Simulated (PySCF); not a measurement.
# C₇H₁₁Cl: a tour of settings, part 2 of 2

PySCF 2.14.0. Atoms count from 0.

### Step 5. Shielding tensors: PBE0/def2-SVP

Job settings and geometry (Å):

```
{"job": {"kind": "nmr", "xc": "PBE0", "basis": "def2-SVP", "pop": false}, "charge": 0, "multiplicity": 1}
Cl    -0.845058     0.704078     2.613738
C     -1.023076     0.740017     0.840069
C     -1.364053    -0.638588     0.246201
C     -0.281710    -0.826226    -0.824454
C      1.043049    -1.133552    -0.119036
C      1.407129     0.214187     0.535552
C      0.261576     1.137461     0.105903
C     -0.055957     0.611495    -1.295672
H     -1.815118     1.467794     0.651304
H     -2.361226    -0.632655    -0.194616
H     -1.331319    -1.423274     1.000119
H     -0.550416    -1.550586    -1.591170
H      0.935030    -1.933051     0.612497
H      1.800620    -1.438575    -0.841440
H      1.478830     0.143467     1.618952
H      2.356232     0.595608     0.159247
H      0.494837     2.197186     0.192245
H      0.783080     0.708600    -1.981179
H     -0.942256     1.065863    -1.735724
```

With the program's defaults for keys left out, this is: GIAO PBE0/def2-SVP NMR shielding, non-relativistic, gas phase.

The log of the run:

```text
coarse grid: 16048 points
cycle   1  E = -732.6282661575  dE =  1.081e+00  |g| = 3.733e-01  |ddm| = 4.585e+00
cycle   2  E = -732.6224978395  dE =  5.768e-03  |g| = 4.266e-01  |ddm| = 1.028e+00
cycle   3  E = -732.6680469531  dE = -4.555e-02  |g| = 4.694e-02  |ddm| = 5.554e-01
cycle   4  E = -732.6685115943  dE = -4.646e-04  |g| = 1.509e-02  |ddm| = 1.165e-01
cycle   5  E = -732.6685604440  dE = -4.885e-05  |g| = 5.802e-03  |ddm| = 3.291e-02
cycle   6  E = -732.6685684336  dE = -7.990e-06  |g| = 1.338e-03  |ddm| = 8.239e-03
final grid: 149296 points
cycle   7  E = -732.7569297168  dE = -6.075e-05  |g| = 7.957e-03  |ddm| = 7.422e-02
cycle   8  E = -732.7569182887  dE =  1.143e-05  |g| = 1.062e-02  |ddm| = 2.191e-02
cycle   9  E = -732.7569464255  dE = -2.814e-05  |g| = 8.320e-04  |ddm| = 1.467e-02
cycle  10  E = -732.7569465751  dE = -1.496e-07  |g| = 2.895e-04  |ddm| = 2.165e-03
cycle  11  E = -732.7569465947  dE = -1.958e-08  |g| = 7.863e-05  |ddm| = 4.511e-04
cycle  12  E = -732.7569465962  dE = -1.493e-09  |g| = 1.663e-05  |ddm| = 1.340e-04
cycle  13  E = -732.7569465962  dE = -6.662e-11  |g| = 3.460e-06  |ddm| = 2.908e-05
converged SCF energy = -732.7569465962

GIAO shielding tensors (ppm)
atom      isotropic    diamagn.    paramagn.     s11        s22        s33       span
  0 Cl     865.173    1146.235    -281.062    695.165    813.560   1086.794    391.628
  1 C      134.122     248.895    -114.773    101.482    133.644    167.240     65.758
  2 C      154.732     248.285     -93.554    133.695    158.297    172.204     38.508
  3 C      158.137     245.116     -86.979    146.424    151.676    176.312     29.887
  4 C      166.218     248.160     -81.942    155.576    159.108    183.970     28.394
  5 C      173.615     247.980     -74.365    159.734    174.056    187.054     27.320
  6 C      151.195     244.481     -93.286    136.923    145.890    170.773     33.850
  7 C      158.038     248.764     -90.726    142.986    160.998    170.128     27.142
  8 H       27.820      30.572      -2.752     22.062     28.121     33.276     11.214
  9 H       29.761      30.003      -0.242     25.434     27.298     36.551     11.117
 10 H       30.638      30.673      -0.036     26.457     29.489     35.967      9.509
 11 H       29.814      30.773      -0.959     25.325     26.269     37.848     12.523
 12 H       30.620      30.568       0.052     26.977     27.660     37.225     10.248
 13 H       30.316      29.882       0.434     25.321     27.124     38.502     13.181
 14 H       29.582      30.395      -0.812     24.129     29.644     34.974     10.845
 15 H       30.530      29.911       0.619     25.361     27.370     38.859     13.498
 16 H       29.696      31.069      -1.372     25.594     26.697     36.798     11.203
 17 H       30.583      31.543      -0.960     25.985     27.098     38.665     12.680
 18 H       30.701      31.731      -1.030     26.347     27.535     38.222     11.875
```

Wall time 37 s (1 thread of Arm Neoverse N1, shared host); peak memory 0.81 GiB.

In short: δ C1 62.0, C6 45.0, C2 41.4, C7 38.1, H8 3.99, H14 2.22 ppm.

### Step 6. Indirect couplings: PBE0/6-31G* in water

The job, as its differences from that of step 5:

```diff
@@ -1,2 +1,2 @@
-{"job": {"kind": "nmr", "xc": "PBE0", "basis": "def2-SVP", "pop": false}, "charge": 0, "multiplicity": 1}
+{"job": {"kind": "j", "xc": "PBE0", "basis": "6-31G*", "solvent": "water"}, "charge": 0, "multiplicity": 1}
 Cl    -0.845058     0.704078     2.613738
```

Method: PBE0/6-31G* indirect spin-spin coupling, non-relativistic, IEF-PCM water.

The log of the run:

```text
coarse grid: 16048 points
cycle   1  E = -733.1031392219  dE =  1.151e+00  |g| = 4.055e-01  |ddm| = 3.913e+00
cycle   2  E = -733.0970451109  dE =  6.094e-03  |g| = 4.529e-01  |ddm| = 9.350e-01
cycle   3  E = -733.1488213981  dE = -5.178e-02  |g| = 4.539e-02  |ddm| = 5.116e-01
cycle   4  E = -733.1492544272  dE = -4.330e-04  |g| = 1.573e-02  |ddm| = 7.662e-02
cycle   5  E = -733.1493107224  dE = -5.630e-05  |g| = 6.248e-03  |ddm| = 2.518e-02
cycle   6  E = -733.1493201860  dE = -9.464e-06  |g| = 1.178e-03  |ddm| = 6.975e-03
final grid: 149296 points
cycle   7  E = -733.0780287183  dE = -5.617e-05  |g| = 8.752e-03  |ddm| = 3.716e-02
cycle   8  E = -733.0780167735  dE =  1.194e-05  |g| = 1.140e-02  |ddm| = 2.222e-02
cycle   9  E = -733.0780493492  dE = -3.258e-05  |g| = 7.410e-04  |ddm| = 1.285e-02
cycle  10  E = -733.0780494708  dE = -1.217e-07  |g| = 2.622e-04  |ddm| = 1.199e-03
cycle  11  E = -733.0780494875  dE = -1.664e-08  |g| = 6.202e-05  |ddm| = 3.114e-04
cycle  12  E = -733.0780494884  dE = -9.154e-10  |g| = 1.526e-05  |ddm| = 8.402e-05
converged SCF energy = -733.0780494884

Indirect spin-spin couplings (Hz)
  i      j    bonds     total        FC       PSO       DSO        SD
  1 C    2 C    1     49.451    49.438    -0.301     0.314         -
  1 C    3 C    2      2.458     2.482    -0.115     0.091         -
  1 C    4 C    3      1.012     0.991    -0.011     0.032         -
  1 C    5 C    2     -3.169    -3.110    -0.139     0.079         -
  1 C    6 C    1     50.471    51.053    -0.923     0.341         -
  1 C    7 C    2      2.975     2.828     0.048     0.099         -
  1 C    8 H    1    170.507   169.475    -0.316     1.348         -
  1 C    9 H    2     -1.939    -2.021    -0.031     0.114         -
  1 C   10 H    2     -4.961    -5.146     0.046     0.140         -
  1 C   11 H    3      7.631     7.699     0.274    -0.342         -
  1 C   12 H    4     -0.251    -0.243    -0.012     0.003         -
  1 C   13 H    4     -0.585    -0.486     0.242    -0.341         -
  1 C   14 H    3      5.628     5.504    -0.146     0.271         -
  1 C   15 H    3      7.028     7.129     0.225    -0.326         -
  1 C   16 H    2     -1.132    -1.071    -0.160     0.099         -
  1 C   17 H    3     11.797    11.800     0.362    -0.365         -
  1 C   18 H    3      2.725     2.426     0.024     0.275         -
  2 C    3 C    1     48.840    48.903    -0.355     0.291         -
  2 C    4 C    2     -2.523    -2.425    -0.157     0.059         -
  2 C    5 C    3      1.437     1.401     0.011     0.025         -
  2 C    6 C    2      2.362     2.387    -0.098     0.074         -
  2 C    7 C    2     -0.889    -0.850    -0.106     0.067         -
  2 C    8 H    2     -2.500    -2.567     0.010     0.058         -
  2 C    9 H    1    149.556   147.914     0.557     1.085         -
  2 C   10 H    1    152.551   150.937     0.446     1.168         -
  2 C   11 H    2     -0.432    -0.426     0.031    -0.036         -
  2 C   12 H    3      5.023     4.939    -0.144     0.228         -
  2 C   13 H    3      7.175     7.317     0.232    -0.374         -
  2 C   14 H    4     -0.259    -0.252    -0.005    -0.002         -
  2 C   15 H    4     -0.631    -0.515     0.268    -0.384         -
  2 C   16 H    3      5.474     5.602     0.277    -0.406         -
  2 C   17 H    3      6.496     6.613     0.310    -0.427         -
  2 C   18 H    3      1.850     1.748    -0.050     0.152         -
  3 C    4 C    1     48.393    48.471    -0.360     0.282         -
  3 C    5 C    2      0.701     0.702    -0.066     0.065         -
  3 C    6 C    2     -5.275    -5.328    -0.061     0.114         -
  3 C    7 C    1     42.037    42.161    -0.411     0.287         -
  3 C    8 H    3      0.836     0.891     0.146    -0.201         -
  3 C    9 H    2     -2.178    -2.183    -0.037     0.042         -
  3 C   10 H    2     -3.395    -3.504     0.039     0.070         -
  3 C   11 H    1    151.393   149.840     0.332     1.221         -
  3 C   12 H    2     -2.900    -2.973     0.036     0.037         -
  3 C   13 H    2     -2.662    -2.657    -0.039     0.034         -
  3 C   14 H    3      2.135     2.226     0.136    -0.226         -
  3 C   15 H    3      0.947     1.034     0.172    -0.259         -
  3 C   16 H    3      7.976     8.085     0.330    -0.439         -
  3 C   17 H    2     -2.482    -2.483     0.000     0.000         -
  3 C   18 H    2     -1.685    -1.674    -0.011    -0.000         -
  4 C    5 C    1     46.974    46.513     0.200     0.260         -
  4 C    6 C    2      0.894     0.909    -0.081     0.066         -
  4 C    7 C    2     -0.003     0.042    -0.106     0.061         -
  4 C    8 H    4     -0.548    -0.441     0.276    -0.382         -
  4 C    9 H    3      7.011     7.153     0.235    -0.378         -
  4 C   10 H    3      5.365     5.256    -0.141     0.250         -
  4 C   11 H    2     -0.721    -0.682     0.030    -0.069         -
  4 C   12 H    1    148.928   147.258     0.606     1.064         -
  4 C   13 H    1    147.120   145.437     0.653     1.029         -
  4 C   14 H    2     -1.851    -1.940     0.080     0.009         -
  4 C   15 H    2     -3.997    -4.058     0.099    -0.037         -
  4 C   16 H    3      6.020     6.146     0.283    -0.408         -
  4 C   17 H    3      2.053     1.983    -0.068     0.139         -
  4 C   18 H    3      7.602     7.738     0.304    -0.440         -
  5 C    6 C    1     49.907    50.093    -0.485     0.299         -
  5 C    7 C    2     -0.206    -0.168    -0.102     0.064         -
  5 C    8 H    3      4.500     4.631     0.244    -0.375         -
  5 C    9 H    4     -0.579    -0.476     0.286    -0.389         -
  5 C   10 H    4     -0.232    -0.275     0.027     0.016         -
  5 C   11 H    3      5.954     6.082     0.287    -0.415         -
  5 C   12 H    2     -1.677    -1.762     0.100    -0.015         -
  5 C   13 H    2     -3.951    -4.016     0.093    -0.028         -
  5 C   14 H    1    149.145   147.432     0.558     1.155         -
  5 C   15 H    1    149.006   147.290     0.655     1.061         -
  5 C   16 H    2     -0.350    -0.347     0.019    -0.022         -
  5 C   17 H    3      2.059     1.990    -0.076     0.145         -
  5 C   18 H    3      7.478     7.611     0.298    -0.431         -
  6 C    7 C    1     42.242    42.462    -0.516     0.296         -
  6 C    8 H    2     -1.250    -1.253    -0.140     0.142         -
  6 C    9 H    3      1.520     1.601     0.172    -0.253         -
  6 C   10 H    3      1.036     1.115     0.130    -0.210         -
  6 C   11 H    3      7.123     7.232     0.327    -0.436         -
  6 C   12 H    3      2.170     2.272     0.141    -0.243         -
  6 C   13 H    3      0.934     1.017     0.153    -0.236         -
  6 C   14 H    2     -3.364    -3.535     0.051     0.120         -
  6 C   15 H    2     -2.019    -2.027    -0.073     0.082         -
  6 C   16 H    1    152.818   151.250     0.270     1.298         -
  6 C   17 H    2     -1.746    -1.753    -0.025     0.031         -
  6 C   18 H    2     -1.914    -1.920    -0.018     0.024         -
  7 C    8 H    3      0.582     0.521    -0.031     0.091         -
  7 C    9 H    3      0.484     0.484     0.004    -0.004         -
  7 C   10 H    3      7.035     7.165     0.270    -0.401         -
  7 C   11 H    2     -1.237    -1.212     0.065    -0.090         -
  7 C   12 H    3      6.243     6.386     0.279    -0.422         -
  7 C   13 H    3      0.534     0.539    -0.016     0.011         -
  7 C   14 H    3      5.883     6.009     0.272    -0.398         -
  7 C   15 H    3      0.520     0.522    -0.009     0.007         -
  7 C   16 H    2     -0.766    -0.748     0.052    -0.071         -
  7 C   17 H    1    150.771   149.187     0.483     1.101         -
  7 C   18 H    1    148.622   146.994     0.524     1.104         -
  8 H    9 H    3     10.483    10.123    -0.677     1.037         -
  8 H   10 H    3      2.847     3.521     1.039    -1.713         -
  8 H   11 H    4     -0.271     0.203     0.927    -1.401         -
  8 H   12 H    5     -0.575     0.004     0.969    -1.549         -
  8 H   13 H    5     -0.806    -0.219     1.147    -1.734         -
  8 H   14 H    4     -0.787    -0.130     0.829    -1.486         -
  8 H   15 H    4      1.177     1.751     1.112    -1.686         -
  8 H   16 H    3      4.065     3.889    -0.308     0.484         -
  8 H   17 H    4     -0.800    -0.304     0.952    -1.448         -
  8 H   18 H    4      0.460    -0.142    -0.979     1.581         -
  9 H   10 H    2    -16.887   -16.298     1.015    -1.605         -
  9 H   11 H    3      4.261     4.303    -0.278     0.236         -
  9 H   12 H    4     -0.221     0.241     0.742    -1.204         -
  9 H   13 H    4      2.209     2.796     1.110    -1.697         -
  9 H   14 H    5     -0.552     0.032     0.945    -1.528         -
  9 H   15 H    5     -0.989    -0.364     1.175    -1.799         -
  9 H   16 H    4     -0.414     0.156     1.008    -1.578         -
  9 H   17 H    4     -0.690    -0.093     0.996    -1.593         -
  9 H   18 H    4      0.253    -0.077    -0.759     1.090         -
 10 H   11 H    3      0.133     0.481     0.367    -0.715         -
 10 H   12 H    4      0.400    -0.495    -1.497     2.391         -
 10 H   14 H    5      0.199     0.056    -0.348     0.490         -
 10 H   15 H    5     -0.519     0.000     0.943    -1.463         -
 10 H   16 H    4     -0.966    -0.253     1.204    -1.917         -
 10 H   17 H    4      2.257     2.912     1.272    -1.927         -
 10 H   18 H    4     -0.595     0.014     1.089    -1.698         -
 11 H   12 H    3      0.201     0.590     0.329    -0.719         -
 11 H   13 H    3      4.077     4.178    -0.238     0.137         -
 11 H   14 H    4     -1.062    -0.424     1.196    -1.834         -
 11 H   15 H    4     -0.381     0.200     0.991    -1.571         -
 11 H   16 H    4      0.178     0.873     1.390    -2.085         -
 11 H   17 H    3      1.519     1.846     0.168    -0.495         -
 11 H   18 H    3      1.249     1.558     0.151    -0.461         -
 12 H   13 H    2    -15.470   -14.714     1.075    -1.831         -
 12 H   14 H    3      9.115     8.856    -0.644     0.903         -
 12 H   15 H    3      3.159     3.943     1.003    -1.787         -
 12 H   16 H    4     -1.025    -0.359     1.214    -1.881         -
 12 H   17 H    4     -0.681    -0.029     1.081    -1.733         -
 12 H   18 H    4      1.198     1.885     1.280    -1.967         -
 13 H   14 H    3      3.482     4.213     1.002    -1.733         -
 13 H   15 H    3     11.986    11.875    -0.607     0.718         -
 13 H   16 H    4     -0.446     0.102     0.959    -1.508         -
 13 H   17 H    4      0.214    -0.124    -0.853     1.191         -
 13 H   18 H    4     -0.859    -0.247     0.974    -1.587         -
 14 H   15 H    2    -15.943   -15.351     1.028    -1.619         -
 14 H   16 H    3      0.303     0.542     0.285    -0.523         -
 14 H   17 H    4     -0.570     0.024     1.071    -1.666         -
 14 H   18 H    4      1.325     1.985     1.269    -1.929         -
 15 H   16 H    3      4.209     4.205    -0.302     0.307         -
 15 H   17 H    4      0.203    -0.127    -0.820     1.150         -
 15 H   18 H    4     -0.864    -0.259     0.979    -1.583         -
 16 H   17 H    3      1.404     1.671     0.138    -0.405         -
 16 H   18 H    3      1.294     1.548     0.153    -0.408         -
 17 H   18 H    2    -13.411   -12.601     1.085    -1.895         -
```

Run time: 46 s. Hardware: 1 thread of Arm Neoverse N1, shared host; peak memory 0.87 GiB.

The basis is not made for couplings: without tight functions at the nuclei these values are rough.

This run: J(C1,H8) 170.5 Hz, J(C6,H16) 152.8 Hz, J(C2,H10) 152.6 Hz.

### Step 7. Comparing the runs: spin-spin couplings

Couplings (Hz), with basis size and wall time:

```csv
run,C1–H8,C6–H16,C2–H10,C3–H11,C7–H17,C5–H14,C4–H12,functions,time
PBE0/pcseg-1,161.3,147.9,147.7,146.1,144.6,145.7,144.2,171,70 s
PBE0/6-31G* in water,170.5,152.8,152.6,151.4,150.8,149.1,148.9,138,46 s
```

### Step 8. Side by side: NMR shifts

Shifts (ppm) of some atoms, chosen among heavy atoms and hydrogens apart, with basis size and wall time:

```csv
run,C1,C2,C7,C4,C5,H15,H12,functions,time
LC-wPBE/pcSseg-1,61.2,43.1,38.7,30.3,23.5,1.41,1.31,198,81 s
PBE0/def2-SVP,62.0,41.4,38.1,29.9,22.5,1.28,1.19,171,37 s
```

### Step 9. Outcome

What follows sums up all 2 parts.

```
                                    quantity                                                                 value
largest coupling of the table (PBE0/pcseg-1)                                               ¹J(C,H) C1–H8, 161.3 Hz
   ¹³C shifts against TMS (LC-wPBE/pcSseg-1)                          61.2, 45.1, 43.1, 38.7, 38.1, 30.3, 23.5 ppm
    ¹H shifts against TMS (LC-wPBE/pcSseg-1)  3.87, 2.28, 2.14, 2.09, 1.93, 1.58, 1.41, 1.31, 1.23, 1.22, 1.14 ppm
         shieldings of Cl (LC-wPBE/pcSseg-1)                                                         Cl0 833.3 ppm
     range of J(C1,H8), mean over like pairs                                                     161.3 to 170.5 Hz
                    range of the shift of C2                                                      41.4 to 43.1 ppm
               property runs in this session                       5, of which 1 failed and 0 gave unsound results
```

What this shows: Single values in the summary come from the first sound run of each kind (PBE0/pcseg-1; LC-wPBE/pcSseg-1), which need not be the best level. Of the pairs tabulated at PBE0/pcseg-1, C1–H8 couples most strongly (161.3 Hz; Fermi contact 160.3 Hz). Couplings across rotatable bonds belong to this one conformer; where others are populated, the observed values are averages. C1 (sp3 CH bonded to Cl) lies farthest downfield among carbon, at 61.2 ppm; pulled downfield by the heteroatom. H8 (hydrogen on an sp3 CH bonded to Cl) lies farthest downfield among hydrogen, at 3.87 ppm; its carbon carries Cl, an electronegative neighbour. At LC-wPBE/pcSseg-1: The largest span, 419 ppm, is at Cl0, where the paramagnetic term is -313 ppm. The coupling C1–H8, as a mean over pairs of its kind, runs from 161.3 Hz (PBE0/pcseg-1) to 170.5 Hz (PBE0/6-31G* in water). Among the atoms with a shift in every run: In ppm, C2 moves most: its shift spreads over 1.6 ppm, from 41.4 (PBE0/def2-SVP) to 43.1 (LC-wPBE/pcSseg-1). Couplings from bases without tight functions are rough.
